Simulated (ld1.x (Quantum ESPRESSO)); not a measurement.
**Pseudopotential generation for Hg: PAW, LDA (PW92)**

Aim: build the potential from the settings below, then test how well it stands in for the atom: other configurations, scattering, ghost states and the plane-wave cutoff that it needs.

Method: ld1.x (Quantum ESPRESSO) 7.5, LDA (PW92), scalar-relativistic.

## Step 1: The atom and the settings

Typed settings, in words:

```json
{
  "element": "mercury (Hg, Z = 80)",
  "type": "PAW",
  "frozen core": "[Kr] 4d10 4f14 5s2",
  "valence charge": "18",
  "reference configuration": "5p6 5d10 6s2 6p0",
  "partial waves": "6s (bound): rcut 1.50, rcutus 2.10 bohr; 6s channel at -0.1 Ry: rcut 1.50, rcutus 2.10 bohr; 5p (bound): rcut 1.90, rcutus 2.15 bohr; 6p (bound, empty): rcut 1.90, rcutus 2.15 bohr; 5d (bound): rcut 1.55, rcutus 1.85 bohr; 5d channel at -0.4 Ry: rcut 1.55, rcutus 1.85 bohr",
  "local potential": "all-electron potential smoothed inside 1.90 bohr (lloc = -1)",
  "core correction": "not asked for",
  "augmentation charge": "BG, radius 1.45 bohr"
}
```

## Step 2: Generation

Hg.in reads:

```
 &input
   title='Hg', zed=80., rel=1, dft='PW', iswitch=3,
   config='[Xe] 4f14 5d10 6s2 6p0',
   nld=3, rlderiv=2.35, eminld=-7.0, emaxld=5.0, deld=0.02
 /
 &inputp
   pseudotype=3, lpaw=.true., tm=.true., lloc=-1, rcloc=1.90,
   nlcc=.false.,
   which_augfun='BG', rmatch_augfun=1.45,
   file_pseudopw='Hg.UPF', file_wfcaegen='ae.wfc', file_wfcncgen='nc.wfc', file_beta='beta', file_chi='chi', file_wfcusgen='us.wfc'
 /
6
6S  1  0   2.00   0.00  1.50  2.10  0.0
6S  1  0   0.00  -0.10  1.50  2.10  0.0
5P  2  1   6.00   0.00  1.90  2.15  0.0
6P  3  1   0.00   0.00  1.90  2.15  0.0
5D  3  2  10.00   0.00  1.55  1.85  0.0
5D  3  2   0.00  -0.40  1.55  1.85  0.0
 &test
   configts(1)='5p6 5d10 6s2 6p0'
 /
```

Launch:

```
ld1.x < Hg.in > Hg.out
```

What the program wrote to Hg.out (without the banner and most projector matrices):

```text
     Program LD1 v.7.5
     --------------------------- All-electron run ----------------------------

     Hg
     scalar relativistic calculation

     atomic number is 80.00
     dft =PW   lsd =0 sic =0 latt =0  beta=0.20 tr2=1.0E-14
     Exchange-correlation= PW
                           (   1   4   0   0   0   0   0)
     mesh =1279 r(mesh) =  98.78773 a.u. xmin = -7.00 dx = 0.01250
     1 Ry =  13.60569312 eV, c = 137.03599908

     n l     nl                  e(Ry)          e(Ha)          e(eV)
     1 0     1S 1( 2.00)     -6109.3419     -3054.6709    -83121.8307
     2 0     2S 1( 2.00)     -1082.8636      -541.4318    -14733.1098
     2 1     2P 1( 6.00)      -934.0125      -467.0063    -12707.8875
     3 0     3S 1( 2.00)      -256.9416      -128.4708     -3495.8682
     3 1     3P 1( 6.00)      -213.9488      -106.9744     -2910.9215
     4 0     4S 1( 2.00)       -56.4431       -28.2215      -767.9468
     4 1     4P 1( 6.00)       -42.3458       -21.1729      -576.1441
     3 2     3D 1(10.00)      -168.6771       -84.3386     -2294.9695
     5 0     5S 1( 2.00)        -8.7139        -4.3570      -118.5589
     5 1     5P 1( 6.00)        -4.9068        -2.4534       -66.7605
     4 2     4D 1(10.00)       -25.6277       -12.8139      -348.6826
     4 3     4F 1(14.00)        -7.0798        -3.5399       -96.3250
     5 2     5D 1(10.00)        -0.7401        -0.3700       -10.0691
     6 0     6S 1( 2.00)        -0.5239        -0.2620        -7.1283
     6 1     6P 1( 0.00)        -0.0870        -0.0435        -1.1835

     final scf error:  6.2E-15 reached in  37 iterations

     Etot =  -39223.948284 Ry,  -19611.974142 Ha, -533669.003419 eV

     Ekin =   44033.233741 Ry,   22016.616871 Ha,  599102.665495 eV
     Encl =  -97747.019435 Ry,  -48873.509717 Ha,-1329915.950119 eV
     Eh   =   15209.060212 Ry,    7604.530106 Ha,  206929.805929 eV
     Exc  =    -719.222802 Ry,    -359.611401 Ha,   -9785.524725 eV

     normalization and overlap integrals

     s(1S/1S) =  1.000000  <r> =   0.0166  <r2> =    0.0004  r(max) =   0.0102
     s(2S/2S) =  1.000000  <r> =   0.0700  <r2> =    0.0058  r(max) =   0.0589
     s(2P/2P) =  1.000000  <r> =   0.0633  <r2> =    0.0049  r(max) =   0.0488
     s(3S/3S) =  1.000000  <r> =   0.1808  <r2> =    0.0374  r(max) =   0.1662
     s(3P/3P) =  1.000000  <r> =   0.1822  <r2> =    0.0385  r(max) =   0.1662
     s(4S/4S) =  1.000000  <r> =   0.3995  <r2> =    0.1801  r(max) =   0.3746
     s(4P/4P) =  1.000000  <r> =   0.4258  <r2> =    0.2060  r(max) =   0.3938
     s(3D/3D) =  1.000000  <r> =   0.1651  <r2> =    0.0319  r(max) =   0.1361
     s(5S/5S) =  1.000000  <r> =   0.9003  <r2> =    0.9094  r(max) =   0.8232
     s(5P/5P) =  1.000000  <r> =   1.0386  <r2> =    1.2205  r(max) =   0.9212
     s(4D/4D) =  1.000000  <r> =   0.4492  <r2> =    0.2331  r(max) =   0.4037
     s(4F/4F) =  1.000000  <r> =   0.4826  <r2> =    0.2811  r(max) =   0.3653
     s(5D/5D) =  1.000000  <r> =   1.5013  <r2> =    2.6962  r(max) =   1.1682
     s(6S/6S) =  1.000000  <r> =   2.6781  <r2> =    8.2411  r(max) =   2.2100
     s(6P/6P) =  1.000000  <r> =   4.3611  <r2> =   22.8725  r(max) =   3.2559

     ------------------------ End of All-electron run ------------------------

     --------------------- Generating PAW atomic setup --------------------

      Generating local potential from pseudized AE potential:
      Matching radius rcloc =   1.9000

      Local pseudo, rcloc= 1.902 Estimated cut-off energy=     7.03 Ry

      Computing core charge for PAW:

       r > 0.75 : true rho core
       r < 0.75 : rho core = a sin(br)/r    a=  47.11  b=   3.49

      Integrated core pseudo-charge :  14.41
      Wfc-us  6S rcutus= 2.102  Estimated cut-off energy=     9.87 Ry
      Wfc-us  6S rcutus= 2.102  Estimated cut-off energy=    10.42 Ry
      Wfc-us  5P rcutus= 2.155  Estimated cut-off energy=    19.44 Ry
      Wfc-us  6P rcutus= 2.155  Estimated cut-off energy=    14.82 Ry
      Wfc-us  5D rcutus= 1.855  Estimated cut-off energy=    34.00 Ry
      Wfc-us  5D rcutus= 1.855  Estimated cut-off energy=    35.74 Ry

     Required augmentation: BG   radius:    1.450000
     Message from routine us2paw:
     WARNING: using Bloechl style augmentation functions is not a good idea, as analytical overlap are not implemented in pwscf: use BESSEL or GAUSS instead.
     Message from routine us2paw:
     WARNING: using Bloechl style augmentation functions is not a good idea, as analytical overlap are not implemented in pwscf: use BESSEL or GAUSS instead.
     Message from routine us2paw:
     WARNING: using Bloechl style augmentation functions is not a good idea, as analytical overlap are not implemented in pwscf: use BESSEL or GAUSS instead.
     Message from routine us2paw:
     WARNING: using Bloechl style augmentation functions is not a good idea, as analytical overlap are not implemented in pwscf: use BESSEL or GAUSS instead.
     [... 1 repeated line left out ...]
     WARNING: using Bloechl style augmentation functions is not a good idea, as analytical overlap are not implemented in pwscf: use BESSEL or GAUSS instead.
     [... 1 repeated line left out ...]
     WARNING: using Bloechl style augmentation functions is not a good idea, as analytical overlap are not implemented in pwscf: use BESSEL or GAUSS instead.
     [... 1 repeated line left out ...]
     WARNING: using Bloechl style augmentation functions is not a good idea, as analytical overlap are not implemented in pwscf: use BESSEL or GAUSS instead.
     [... 1 repeated line left out ...]
     WARNING: using Bloechl style augmentation functions is not a good idea, as analytical overlap are not implemented in pwscf: use BESSEL or GAUSS instead.
     [... 1 repeated line left out ...]
     WARNING: using Bloechl style augmentation functions is not a good idea, as analytical overlap are not implemented in pwscf: use BESSEL or GAUSS instead.
     [... 1 repeated line left out ...]
     WARNING: using Bloechl style augmentation functions is not a good idea, as analytical overlap are not implemented in pwscf: use BESSEL or GAUSS instead.
     [... 1 repeated line left out ...]
     WARNING: using Bloechl style augmentation functions is not a good idea, as analytical overlap are not implemented in pwscf: use BESSEL or GAUSS instead.
     [... 1 repeated line left out ...]
     WARNING: using Bloechl style augmentation functions is not a good idea, as analytical overlap are not implemented in pwscf: use BESSEL or GAUSS instead.
     [... 1 repeated line left out ...]
     WARNING: using Bloechl style augmentation functions is not a good idea, as analytical overlap are not implemented in pwscf: use BESSEL or GAUSS instead.
     [... 1 repeated line left out ...]
     WARNING: using Bloechl style augmentation functions is not a good idea, as analytical overlap are not implemented in pwscf: use BESSEL or GAUSS instead.
     [... 1 repeated line left out ...]
     WARNING: using Bloechl style augmentation functions is not a good idea, as analytical overlap are not implemented in pwscf: use BESSEL or GAUSS instead.
     [... 1 repeated line left out ...]
     WARNING: using Bloechl style augmentation functions is not a good idea, as analytical overlap are not implemented in pwscf: use BESSEL or GAUSS instead.
     [... 1 repeated line left out ...]
     WARNING: using Bloechl style augmentation functions is not a good idea, as analytical overlap are not implemented in pwscf: use BESSEL or GAUSS instead.
     [... 1 repeated line left out ...]
     WARNING: using Bloechl style augmentation functions is not a good idea, as analytical overlap are not implemented in pwscf: use BESSEL or GAUSS instead.
     [... 1 repeated line left out ...]
     WARNING: using Bloechl style augmentation functions is not a good idea, as analytical overlap are not implemented in pwscf: use BESSEL or GAUSS instead.
     [... 1 repeated line left out ...]
     WARNING: using Bloechl style augmentation functions is not a good idea, as analytical overlap are not implemented in pwscf: use BESSEL or GAUSS instead.
     [... 1 repeated line left out ...]
     WARNING: using Bloechl style augmentation functions is not a good idea, as analytical overlap are not implemented in pwscf: use BESSEL or GAUSS instead.
     [... 1 repeated line left out ...]
     WARNING: using Bloechl style augmentation functions is not a good idea, as analytical overlap are not implemented in pwscf: use BESSEL or GAUSS instead.
     [... 1 repeated line left out ...]
     WARNING: using Bloechl style augmentation functions is not a good idea, as analytical overlap are not implemented in pwscf: use BESSEL or GAUSS instead.
     [... 1 repeated line left out ...]
     WARNING: using Bloechl style augmentation functions is not a good idea, as analytical overlap are not implemented in pwscf: use BESSEL or GAUSS instead.
     [... 1 repeated line left out ...]
     WARNING: using Bloechl style augmentation functions is not a good idea, as analytical overlap are not implemented in pwscf: use BESSEL or GAUSS instead.
     [... 1 repeated line left out ...]
     WARNING: using Bloechl style augmentation functions is not a good idea, as analytical overlap are not implemented in pwscf: use BESSEL or GAUSS instead.
     Gaussians generated with zeta:    14.716483

     Estimated PAW energy = -920.583042 Ryd

     The PAW screened D coefficients
     0.94871     0.90288     0.00000     0.00000     0.00000     0.00000
     0.90288     0.85942     0.00000     0.00000     0.00000     0.00000
     0.00000     0.00000    -3.91964    -0.42666     0.00000     0.00000
     0.00000     0.00000    -0.42666     0.09548     0.00000     0.00000
     0.00000     0.00000     0.00000     0.00000    -1.01461    -0.59073
     0.00000     0.00000     0.00000     0.00000    -0.59073    -0.34308

     The PAW descreened D coefficients (US)
    -0.78496    -0.78078     0.00000     0.00000     0.00000     0.00000
    -0.78078    -0.77360     0.00000     0.00000     0.00000     0.00000
     0.00000     0.00000    17.17297     3.97151     0.00000     0.00000
     0.00000     0.00000     3.97151     0.38123     0.00000     0.00000
     0.00000     0.00000     0.00000     0.00000     4.17466     2.57437
     0.00000     0.00000     0.00000     0.00000     2.57437     1.58591

     ------------------- End of pseudopotential generation -------------------

     [... the all-electron block is printed once more ...]


     Computing logarithmic derivative in   2.33788
     Computing logarithmic derivative in   2.33788
     Computing the partial wave expansion
     R is outside the sphere for l=    0 j= 0.00
     R is outside the sphere for l=    0 j= 0.00
     R is outside the sphere for l=    1 j= 0.00
     R is outside the sphere for l=    1 j= 0.00
     R is outside the sphere for l=    2 j= 0.00
     R is outside the sphere for l=    2 j= 0.00

     ---------------------- Testing the pseudopotential ----------------------

     Hg
     scalar relativistic calculation

     atomic number is 80.00   valence charge is 18.00
     dft = SLA  PW   NOGX NOGC   lsd =0 sic =0 latt =0  beta=0.20 tr2=1.0E-14
     mesh =1279 r(mesh) =  98.78773 xmin = -7.00 dx = 0.01250

     n l     nl             e AE (Ry)        e PS (Ry)    De AE-PS (Ry)
     2 1     5P   1( 6.00)       -4.90681       -4.90681        0.00000
     3 2     5D   1(10.00)       -0.74006       -0.74007        0.00001
     1 0     6S   1( 2.00)       -0.52392       -0.52392        0.00000
     3 1     6P   1( 0.00)       -0.08699       -0.08699       -0.00000

     eps = 5.3E-15  iter =  5

     Etot =  -39223.948284 Ry,  -19611.974142 Ha, -533669.003419 eV
     Etotps =  -920.583066 Ry,    -460.291533 Ha,  -12525.170686 eV

     Ekin =     415.442666 Ry,     207.721333 Ha,    5652.385429 eV
     Encl =    -820.820068 Ry,    -410.410034 Ha,  -11167.825955 eV
     Ehrt =     204.017058 Ry,     102.008529 Ha,    2775.793485 eV
     Ecxc =    -719.222722 Ry,    -359.611361 Ha,   -9785.523645 eV

     ---------------------- End of pseudopotential test ----------------------
```

Wall time 4.8 s (1 thread of Neoverse-N1, shared host). (Generation and the later configuration tests together.)

Partial waves on a coarse radial grid (AE all-electron, PS pseudo):

| r (bohr) | 6s AE | 6s PS | 5p AE | 5p PS |
| --- | --- | --- | --- | --- |
| 0.108 | -0.1148 | 0.0226 | 0.3590 | 0.0140 |
| 0.215 | 0.0435 | 0.0459 | -0.0697 | 0.0542 |
| 0.322 | 0.2087 | 0.0711 | -0.6227 | 0.1169 |
| 0.430 | 0.0548 | 0.0993 | -0.3842 | 0.1974 |
| 0.538 | -0.1664 | 0.1308 | 0.1755 | 0.2876 |
| 0.645 | -0.2996 | 0.1656 | 0.6731 | 0.3789 |
| 0.752 | -0.3211 | 0.2042 | 0.9918 | 0.4641 |
| 0.860 | -0.2556 | 0.2467 | 1.1366 | 0.5369 |
| 0.968 | -0.1391 | 0.2924 | 1.1509 | 0.5907 |
| 1.075 | -0.0027 | 0.3399 | 1.0847 | 0.6217 |
| 1.182 | 0.1347 | 0.3889 | 0.9769 | 0.6292 |
| 1.290 | 0.2626 | 0.4385 | 0.8517 | 0.6137 |
| 1.398 | 0.3737 | 0.4870 | 0.7262 | 0.5779 |
| 1.505 | 0.4654 | 0.5327 | 0.6103 | 0.5271 |
| 1.612 | 0.5387 | 0.5746 | 0.5068 | 0.4661 |
| 1.720 | 0.5956 | 0.6118 | 0.4163 | 0.4001 |
| 1.828 | 0.6370 | 0.6427 | 0.3397 | 0.3349 |
| 1.935 | 0.6649 | 0.6661 | 0.2761 | 0.2753 |
| 2.042 | 0.6817 | 0.6818 | 0.2235 | 0.2235 |
| 2.150 | 0.6893 | 0.6893 | 0.1799 | 0.1799 |
| 2.258 | 0.6891 | 0.6891 | 0.1444 | 0.1444 |
| 2.365 | 0.6827 | 0.6827 | 0.1159 | 0.1159 |
| 2.472 | 0.6713 | 0.6713 | 0.0928 | 0.0928 |
| 2.580 | 0.6558 | 0.6558 | 0.0740 | 0.0740 |
| 2.688 | 0.6373 | 0.6373 | 0.0590 | 0.0590 |
| 2.795 | 0.6166 | 0.6166 | 0.0470 | 0.0470 |

(Part 1 of 2 ends here.)
